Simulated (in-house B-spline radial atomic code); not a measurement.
# Ir²²⁺: excited configurations in jj coupling

Wanted: excitation energies of Ir²²⁺ as differences of total energies (ΔSCF).

The numbers are computed with in-house B-spline radial atomic code version 1 (Dirac-Hartree-Fock, average of configuration, Fermi nucleus, basis-set limit), except any that are marked as measured or tabulated.

### 1 What is computed

| Item | Value |
| --- | --- |
| element | iridium (Z = 77) |
| charge | +22 |
| electrons | 55 |
| configuration | 1s2 2s2 2p6 3s2 3p6 3d10 4s2 4p6 4d10 4f-6 4f+3 |
| Hamiltonian | Dirac-Coulomb |
| nucleus | Fermi, rms radius 5.403 fm |

In configurations, a minus sign after the shell means j = l − 1/2 and a plus sign j = l + 1/2; the count of electrons follows.

Settings of the run:

```ini
Z = 77
electrons = 55.0
configuration = 1s2 2s2 2p6 3s2 3p6 3d10 4s2 4p6 4d10 4f-6 4f+3
hamiltonian = dirac
method = hf
spin_polarised = False
nucleus = fermi
rms_radius = 5.4032
mass_number = 193
atomic_mass = 192.962923753
speed_of_light = 137.035999084
```

This reference run was done before. Its total energy is -17648.591073 hartree, and its levels are (the highest eight at most):

```csv
orbital,occupation,energy (eV),<r> (bohr)
3d5/2,6,-2695.35,0.1746
4s1/2,2,-1302.52,0.4154
4p1/2,2,-1191.49,0.4171
4p3/2,4,-1094.82,0.4454
4d3/2,4,-913.53,0.4478
4d5/2,6,-885.61,0.4578
4f5/2,6,-657.32,0.4537
4f7/2,3,-649.95,0.4589
```

### 2 1s2 2s2 2p6 3s2 3p6 3d10 4s2 4p6 4d10 4f-3 4f+6

The settings differ from step 1 so:

```diff
@@ -2,3 +2,3 @@
 electrons = 55.0
-configuration = 1s2 2s2 2p6 3s2 3p6 3d10 4s2 4p6 4d10 4f-6 4f+3
+configuration = 1s2 2s2 2p6 3s2 3p6 3d10 4s2 4p6 4d10 4f-3 4f+6
 hamiltonian = dirac
```

From the run's result record (rounded, not every field):

```text
{
  "status": "converged",
  "scf [iteration, energy, orbital gradient]": [
    [1, -17533.6465824, 4.26],
    [2, -17626.999027, 1.56],
    [3, -17645.983155, 0.495],
    [4, -17647.8790235, 0.146],
    [5, -17648.0216593, 0.0611],
    [6, -17648.0564747, 0.004],
    [7, -17648.056552, 0.000273],
    [8, -17648.0565523, 1.53e-05],
    [9, -17648.0565523, 6.12e-07]
  ],
  "energy [hartree]": {"total": -17648.0565523, "kinetic": 20115.6694964, "nuclear": -43033.7576103, "coulomb": 5585.96264856, "exact_exchange": -315.931086925},
  "breit [hartree]": {"gaunt": 22.03013, "retardation": -2.332555, "frequency_dependence": -0.4083043},
  "qed [hartree]": {"self_energy": 16.32265, "uehling": -3.20732, "wichmann_kroll": 0.1350777},
  "recoil [hartree]": 0.03081132,
  "total_with_corrections [hartree]": -17615.4860693,
  "orbitals [hartree, bohr; first row names the columns]": [
    ["name", "occ", "eps", "<r>"],
    ["1s1/2", 2.0, -2838.0401, 0.017439],
    ["2s1/2", 2.0, -520.2731, 0.07292],
    ["2p1/2", 2.0, -498.33603, 0.060246],
    ["2p3/2", 4.0, -438.40872, 0.068515],
    ["3s1/2", 2.0, -141.21236, 0.18933],
    ["3p1/2", 2.0, -131.41751, 0.17974],
    ["3p3/2", 4.0, -118.11627, 0.1948],
    ["3d3/2", 4.0, -101.98476, 0.17009],
    ["3d5/2", 6.0, -99.211387, 0.17484],
    ["4s1/2", 2.0, -47.886951, 0.41535],
    ["4p1/2", 2.0, -43.639614, 0.41717],
    ["4p3/2", 4.0, -40.329166, 0.44515],
    ["4d3/2", 4.0, -33.277162, 0.44841],
    ["4d5/2", 6.0, -32.766862, 0.45709],
    ["4f5/2", 3.0, -24.072375, 0.4541],
    ["4f7/2", 6.0, -23.977121, 0.45802]
  ],
  "sum_r [bohr^k]": {"-1": 558.9181, "1": 15.91425, "2": 6.953317},
  "energy_minus_base [hartree]": 0.534520256,
  "energy_minus_base_with_corrections [hartree]": 0.516271656
}
```

It took 0.82 s on 1 thread, shared host.

energy_minus_base is the energy less that of the reference run.

### 3 Run with 1s2 2s2 2p6 3s2 3p6 3d10 4s2 4p6 4d10 4f-2 4f+7

The settings differ from step 2 so:

```diff
@@ -2,3 +2,3 @@
 electrons = 55.0
-configuration = 1s2 2s2 2p6 3s2 3p6 3d10 4s2 4p6 4d10 4f-3 4f+6
+configuration = 1s2 2s2 2p6 3s2 3p6 3d10 4s2 4p6 4d10 4f-2 4f+7
 hamiltonian = dirac
```

Main fields:

```text
{
  "status": "converged",
  "scf [iteration, energy, orbital gradient]": [
    [1, -17533.5939466, 4.26],
    [2, -17627.2628309, 1.58],
    [3, -17645.9411216, 0.496],
    [4, -17647.8155631, 0.148],
    [5, -17647.9597123, 0.0608],
    [6, -17647.9937573, 0.0039],
    [7, -17647.9938273, 0.000275],
    [8, -17647.9938276, 1.64e-05],
    [9, -17647.9938276, 6.47e-07]
  ],
  "energy [hartree]": {"total": -17647.9938276, "kinetic": 20115.3450163, "nuclear": -43032.8667621, "coulomb": 5586.43968024, "exact_exchange": -316.911761987},
  "breit [hartree]": {"gaunt": 22.02661, "retardation": -2.332575, "frequency_dependence": -0.4083561},
  "qed [hartree]": {"self_energy": 16.32321, "uehling": -3.207327, "wichmann_kroll": 0.135078},
  "recoil [hartree]": 0.03081195,
  "total_with_corrections [hartree]": -17615.4263731,
  "orbitals [hartree, bohr; first row names the columns]": [
    ["name", "occ", "eps", "<r>"],
    ["1s1/2", 2.0, -2838.052, 0.017439],
    ["2s1/2", 2.0, -520.28594, 0.07292],
    ["2p1/2", 2.0, -498.34783, 0.060246],
    ["2p3/2", 4.0, -438.42221, 0.068516],
    ["3s1/2", 2.0, -141.22322, 0.18933],
    ["3p1/2", 2.0, -131.398, 0.1797],
    ["3p3/2", 4.0, -118.14474, 0.19481],
    ["3d3/2", 4.0, -101.94182, 0.16999],
    ["3d5/2", 6.0, -99.260546, 0.1749],
    ["4s1/2", 2.0, -47.891239, 0.41533],
    ["4p1/2", 2.0, -43.588231, 0.41719],
    ["4p3/2", 4.0, -40.358719, 0.44508],
    ["4d3/2", 4.0, -33.176663, 0.44864],
    ["4d5/2", 6.0, -32.838437, 0.45686],
    ["4f5/2", 2.0, -24.042111, 0.45427],
    ["4f7/2", 7.0, -24.005463, 0.45777]
  ],
  "sum_r [bohr^k]": {"-1": 558.9066, "1": 15.91594, "2": 6.954806},
  "energy_minus_base [hartree]": 0.597245008,
  "energy_minus_base_with_corrections [hartree]": 0.575967838
}
```

Wall time 0.82 s (1 thread, shared host).

### 4 Run with 1s2 2s2 2p6 3s2 3p6 3d10 4s2 4p6 4d10 4f-1 4f+8

The settings differ from step 3 so:

```diff
@@ -2,3 +2,3 @@
 electrons = 55.0
-configuration = 1s2 2s2 2p6 3s2 3p6 3d10 4s2 4p6 4d10 4f-2 4f+7
+configuration = 1s2 2s2 2p6 3s2 3p6 3d10 4s2 4p6 4d10 4f-1 4f+8
 hamiltonian = dirac
```

Main fields:

```text
{
  "status": "converged",
  "scf [iteration, energy, orbital gradient]": [
    [1, -17533.5778571, 4.26],
    [2, -17627.8138667, 1.68],
    [3, -17645.9721943, 0.525],
    [4, -17647.8092292, 0.155],
    [5, -17647.9561858, 0.0605],
    [6, -17647.9888007, 0.00378],
    [7, -17647.9888594, 0.000279],
    [8, -17647.9888597, 1.72e-05],
    [9, -17647.9888597, 6.61e-07]
  ],
  "energy [hartree]": {"total": -17647.9888597, "kinetic": 20115.0768429, "nuclear": -43032.1156218, "coulomb": 5587.68593039, "exact_exchange": -318.636011201},
  "breit [hartree]": {"gaunt": 22.02462, "retardation": -2.332596, "frequency_dependence": -0.4084077},
  "qed [hartree]": {"self_energy": 16.32378, "uehling": -3.207333, "wichmann_kroll": 0.1350783},
  "recoil [hartree]": 0.03081257,
  "total_with_corrections [hartree]": -17615.4229032,
  "orbitals [hartree, bohr; first row names the columns]": [
    ["name", "occ", "eps", "<r>"],
    ["1s1/2", 2.0, -2838.0621, 0.017439],
    ["2s1/2", 2.0, -520.29681, 0.07292],
    ["2p1/2", 2.0, -498.35769, 0.060245],
    ["2p3/2", 4.0, -438.43375, 0.068516],
    ["3s1/2", 2.0, -141.23209, 0.18933],
    ["3p1/2", 2.0, -131.3765, 0.17966],
    ["3p3/2", 4.0, -118.17125, 0.19483],
    ["3d3/2", 4.0, -101.89699, 0.1699],
    ["3d5/2", 6.0, -99.307775, 0.17496],
    ["4s1/2", 2.0, -47.894315, 0.41531],
    ["4p1/2", 2.0, -43.535638, 0.41722],
    ["4p3/2", 4.0, -40.387163, 0.44502],
    ["4d3/2", 4.0, -33.075013, 0.44888],
    ["4d5/2", 6.0, -32.908915, 0.45663],
    ["4f5/2", 1.0, -24.010685, 0.45446],
    ["4f7/2", 8.0, -24.032656, 0.45753]
  ],
  "sum_r [bohr^k]": {"-1": 558.8968, "1": 15.91706, "2": 6.955612},
  "energy_minus_base [hartree]": 0.602212899,
  "energy_minus_base_with_corrections [hartree]": 0.579437728
}
```

Run time: 0.79 s. Hardware: 1 thread, shared host.

### 5 1s2 2s2 2p6 3s2 3p6 3d10 4s2 4p6 4d10 4f-5 4f+4

The settings differ from step 4 so:

```diff
@@ -2,3 +2,3 @@
 electrons = 55.0
-configuration = 1s2 2s2 2p6 3s2 3p6 3d10 4s2 4p6 4d10 4f-1 4f+8
+configuration = 1s2 2s2 2p6 3s2 3p6 3d10 4s2 4p6 4d10 4f-5 4f+4
 hamiltonian = dirac
```

Main fields:

```text
{
  "status": "converged",
  "scf [iteration, energy, orbital gradient]": [
    [1, -17533.8614937, 4.25],
    [2, -17627.3328401, 1.57],
    [3, -17646.2838375, 0.499],
    [4, -17648.1773822, 0.148],
    [5, -17648.3204382, 0.061],
    [6, -17648.3551303, 0.00386],
    [7, -17648.3552015, 0.000249],
    [8, -17648.3552018, 1.21e-05],
    [9, -17648.3552018, 4.71e-07]
  ],
  "energy [hartree]": {"total": -17648.3552018, "kinetic": 20116.4870236, "nuclear": -43035.9580716, "coulomb": 5587.31641572, "exact_exchange": -316.200569476},
  "breit [hartree]": {"gaunt": 22.04177, "retardation": -2.332519, "frequency_dependence": -0.4082004},
  "qed [hartree]": {"self_energy": 16.32149, "uehling": -3.207303, "wichmann_kroll": 0.135077},
  "recoil [hartree]": 0.03080999,
  "total_with_corrections [hartree]": -17615.7740773,
  "orbitals [hartree, bohr; first row names the columns]": [
    ["name", "occ", "eps", "<r>"],
    ["1s1/2", 2.0, -2838.0107, 0.017439],
    ["2s1/2", 2.0, -520.24153, 0.07292],
    ["2p1/2", 2.0, -498.30661, 0.060247],
    ["2p3/2", 4.0, -438.37588, 0.068515],
    ["3s1/2", 2.0, -141.18466, 0.18934],
    ["3p1/2", 2.0, -131.45058, 0.17982],
    ["3p3/2", 4.0, -118.05348, 0.19476],
    ["3d3/2", 4.0, -102.06488, 0.17029],
    ["3d5/2", 6.0, -99.107321, 0.17471],
    ["4s1/2", 2.0, -47.874736, 0.4154],
    ["4p1/2", 2.0, -43.738742, 0.41715],
    ["4p3/2", 4.0, -40.266736, 0.4453],
    ["4d3/2", 4.0, -33.474686, 0.44797],
    ["4d5/2", 6.0, -32.620428, 0.45759],
    ["4f5/2", 5.0, -24.129404, 0.45382],
    ["4f7/2", 4.0, -23.917003, 0.45858]
  ],
  "sum_r [bohr^k]": {"-1": 558.9467, "1": 15.90922, "2": 6.948285},
  "energy_minus_base [hartree]": 0.235870783,
  "energy_minus_base_with_corrections [hartree]": 0.228263664
}
```

It took 0.88 s on 1 thread, shared host.

Radial density 4πr²n(r) and radial functions P(r) = rR(r):

```csv
r (bohr),4πr²n,4d5/2,4f7/2
0.00138,15.13,0.0000,0.0000
0.00200,25.43,0.0001,0.0000
0.00290,40.95,0.0003,0.0000
0.00421,62.04,0.0009,0.0000
0.00611,85.94,0.0026,0.0000
0.00885,105.1,0.0072,0.0001
0.0128,110.2,0.0193,0.0003
0.0186,101.2,0.0502,0.0012
0.0270,99.99,0.1226,0.0044
0.0391,125.4,0.2717,0.0155
0.0567,141.7,0.5295,0.0504
0.0822,117.0,0.8469,0.1468
0.119,120.2,0.9786,0.3681
0.173,123.2,0.5150,0.7703
0.251,70.85,-0.6090,1.2637
0.363,76.62,-1.5698,1.5389
0.527,52.99,-1.4606,1.3050
0.764,10.23,-0.6472,0.6954
1.11,0.4564,-0.1157,0.1875
1.61,0.003168,-0.0059,0.0183
```

Clear maxima of the radial density (full grid of the record): 0.013, 0.057, 0.14, 0.36 bohr.

### 6 The excitation energies

| net move | configuration | energy above the reference (eV) | with Breit, QED, recoil (eV) | largest <r> (bohr) |
| --- | --- | --- | --- | --- |
| 4f5/2 → 4f7/2 | 1s2 2s2 2p6 3s2 3p6 3d10 4s2 4p6 4d10 4f-5 4f+4 | 6.418 | 6.211 | 0.459 |
| 3×4f5/2 → 3×4f7/2 | 1s2 2s2 2p6 3s2 3p6 3d10 4s2 4p6 4d10 4f-3 4f+6 | 14.545 | 14.048 | 0.458 |
| 4×4f5/2 → 4×4f7/2 | 1s2 2s2 2p6 3s2 3p6 3d10 4s2 4p6 4d10 4f-2 4f+7 | 16.252 | 15.673 | 0.458 |
| 5×4f5/2 → 5×4f7/2 | 1s2 2s2 2p6 3s2 3p6 3d10 4s2 4p6 4d10 4f-1 4f+8 | 16.387 | 15.767 | 0.458 |

The lowest of them is 4f5/2 → 4f7/2 at 6.418 eV and the highest 5×4f5/2 → 5×4f7/2 at 16.387 eV. These are averages over configurations, without correlation, not spectroscopic levels.
